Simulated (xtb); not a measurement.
# C2H6Br2N2W (W(NMe)2Br2): GFN2-xTB

We compute a structure relaxation of C2H6Br2N2W (W(NMe)2Br2). 

Program for the calculation: xtb 6.7.1.

2 further runs of the same task are left out: 2 set aside as unsound or not needed.

## (1) The structure to begin with

C2H6Br2N2W: 13 atoms, total charge 0, spin state singlet. SMILES: `C[N]=[W]([Br])([Br])=[N]C`. All atoms were displaced at random from a relaxed shape. The run starts from this shape.

Bond lengths: W1–N2 1.703 Å, N2–C3 1.390 Å, W1–N7 1.795 Å, N7–C8 1.405 Å, W1–Br12 2.498 Å, W1–Br13 2.513 Å, C3–H4 1.080 Å, C3–H5 1.121 Å, C3–H6 1.257 Å, C8–H9 1.051 Å, C8–H10 1.170 Å, C8–H11 1.023 Å. Some angles: W1–N2–C3 172.2°, N2–W1–N7 115.8°, N2–W1–Br12 110.6°, N2–W1–Br13 110.0°, N7–W1–Br12 106.0°, N7–W1–Br13 106.8°, Br12–W1–Br13 107.1°, W1–N7–C8 161.6°, N2–C3–H4 114.2°, N2–C3–H5 115.3°.

## (2) A structure relaxation at GFN2-xTB

File .CHRG:

```
0
```

File .UHF:

```
0
```

File input.inp:

```
$opt
   hessian=lindh
$end
```

File input.xyz:

```xyz
13
W(NMe)2Br2
W     -1.01689000    -0.02604000    -0.67096000
N     -1.02828000    -0.03636000     1.03169000
C     -0.86775000     0.03520000     2.41050000
H     -0.36668000     0.92942000     2.75138000
H     -1.78960000    -0.17615000     3.01222000
H     -0.07636000    -0.90998000     2.65424000
N      0.60355000    -0.02978000    -1.44265000
C      1.99678000     0.01080000    -1.61674000
H      2.28437000    -0.08061000    -2.62353000
H      2.55599000     0.94926000    -1.19872000
H      2.38312000    -0.79101000    -1.11232000
Br    -2.19264000     1.99670000    -1.54637000
Br    -2.24488000    -2.03371000    -1.55114000
```

Command:

```
$ xtb input.xyz --input input.inp -o normal --gfn 2 > out.txt 2> xtb.err
```

What it wrote:

```text
* xtb version 6.7.1
[...]
          :  # basis functions                  52          :
[...]
          :  # electrons                        44          :
[...]
          :  Hamiltonian                  GFN2-xTB          :
[...]
          :  net charge                          0          :
          :  unpaired electrons                  0          :
[...]
   *** convergence criteria satisfied after 27 iterations ***
[...]
   *** GEOMETRY OPTIMIZATION CONVERGED AFTER 11 ITERATIONS ***
[...]
   *** convergence criteria satisfied after 4 iterations ***
[...]
         ::                     SUMMARY                     ::
         :::::::::::::::::::::::::::::::::::::::::::::::::::::
         :: total energy             -23.949908501940 Eh    ::
         :: gradient norm              0.000331408587 Eh/a0 ::
         :: HOMO-LUMO gap              1.857893317094 eV    ::
         ::.................................................::
         :: SCC energy               -24.137292518924 Eh    ::
         :: -> isotropic ES            0.005370503652 Eh    ::
         :: -> anisotropic ES         -0.000822314639 Eh    ::
         :: -> anisotropic XC         -0.010885093488 Eh    ::
         :: -> dispersion             -0.012025202781 Eh    ::
         :: repulsion energy           0.187384016984 Eh    ::
         :: add. restraining           0.000000000000 Eh    ::
         :: total charge              -0.000000000000 e     ::
         :::::::::::::::::::::::::::::::::::::::::::::::::::::
[...]
        22        2.0000           -0.3763349             -10.2406 (HOMO)
        23                         -0.3080586              -8.3827 (LUMO)
[...]
     #   Z          covCN         q      C6AA      α(0)
     1  74 W        3.577     0.639   445.736    46.564
     2   7 N        1.793    -0.369    30.455     8.174
     3   6 C        3.695     0.010    20.587     6.491
     4   1 H        0.923     0.057     2.238     2.339
     5   1 H        0.924     0.048     2.350     2.397
     6   1 H        0.923     0.055     2.255     2.348
     7   7 N        1.793    -0.369    30.457     8.175
     8   6 C        3.695     0.010    20.587     6.491
     9   1 H        0.924     0.048     2.351     2.398
    10   1 H        0.923     0.057     2.239     2.340
    11   1 H        0.923     0.056     2.250     2.346
    12  35 Br       0.890    -0.119   188.194    22.119
    13  35 Br       0.890    -0.120   188.201    22.119
[...]
molecular dipole:
                 x           y           z       tot (Debye)
 q only:        0.620       0.006       0.437
   full:        1.309      -0.002       0.921       4.069
molecular quadrupole (traceless):
[...]
          | TOTAL ENERGY              -23.949908501940 Eh   |
          | GRADIENT NORM               0.000331408587 Eh/α |
          | HOMO-LUMO GAP               1.857893317094 eV   |
           -------------------------------------------------
[...]
```

Standard error:

```text
normal termination of xtb
```

It also wrote xtbopt.xyz:

```text
13
 energy: -23.949908501940 gnorm: 0.000331408587 xtb: 6.7.1
W           -1.04980797085984       -0.00858008378197       -0.74482860597628
N           -1.12176887261022       -0.02238223927898        1.03852352199121
C           -0.81778713571891       -0.03175345352552        2.41810116421753
H           -0.36194207203098        0.92403992270616        2.71152802551539
H           -1.71939884691492       -0.18239502098988        3.02555147237164
H           -0.10638937520011       -0.83790181225137        2.64762608571418
N            0.60437053997890       -0.00378010942149       -1.41494477882138
C            2.00579168373374       -0.00134395434320       -1.59364358108961
H            2.27450047888538       -0.07417015466911       -2.65533641835498
H            2.43712793331960        0.92577072730963       -1.19180761103405
H            2.45908576685191       -0.85014145243746       -1.06222852651436
Br          -2.17899455252015        1.99117878366558       -1.52194790968460
Br          -2.18405757691419       -1.99080115298234       -1.55899283833449
```

It took 0.22 s on 1 thread of Intel Xeon at 2.70GHz, shared host.

The path in brief:

```csv
step,energy from the first frame kept (eV)
0,0.0000
1,-0.6632
2,-0.7728
3,-0.7905
4,-0.7973
5,-0.8004
6,-0.8011
7,-0.8015
8,-0.8017
9,-0.8019
10,-0.8019
```

After the run. Bond lengths: W1–N2 1.785 Å, N2–C3 1.413 Å, W1–N7 1.785 Å, N7–C8 1.413 Å, W1–Br12 2.424 Å, W1–Br13 2.425 Å, C3–H4 1.099 Å, C3–H5 1.098 Å, C3–H6 1.099 Å, C8–H9 1.098 Å, C8–H10 1.099 Å, C8–H11 1.099 Å. Some angles: W1–N2–C3 165.3°, N2–W1–N7 114.4°, N2–W1–Br12 107.9°, N2–W1–Br13 108.1°, N7–W1–Br12 108.0°, N7–W1–Br13 108.0°, Br12–W1–Br13 110.4°, W1–N7–C8 165.2°, N2–C3–H4 110.1°, N2–C3–H5 111.4°.

## (3) What came out

At GFN2-xTB:

| quantity | value |
| --- | --- |
| total energy at the end | -23.94991 Eh |
| dipole moment | 4.07 D |
| HOMO energy | -10.24 eV |
| LUMO energy | -8.38 eV |
| HOMO–LUMO gap | 1.86 eV |
| dispersion energy | -31.57 kJ/mol |
| mean polarisability (D4 model) | 134.3 bohr³ |

**Reading.** At the final geometry: Bond lengths: W1–N2 1.785 Å, N2–C3 1.413 Å, W1–N7 1.785 Å, N7–C8 1.413 Å, W1–Br12 2.424 Å, W1–Br13 2.425 Å, C3–H4 1.099 Å, C3–H5 1.098 Å, C3–H6 1.099 Å, C8–H9 1.098 Å, C8–H10 1.099 Å, C8–H11 1.099 Å. Some angles: W1–N2–C3 165.3°, N2–W1–N7 114.4°, N2–W1–Br12 107.9°, N2–W1–Br13 108.1°, N7–W1–Br12 108.0°, N7–W1–Br13 108.0°, Br12–W1–Br13 110.4°, W1–N7–C8 165.2°, N2–C3–H4 110.1°, N2–C3–H5 111.4°. The optimisation took 11 steps and changed the energy by -0.802 eV.
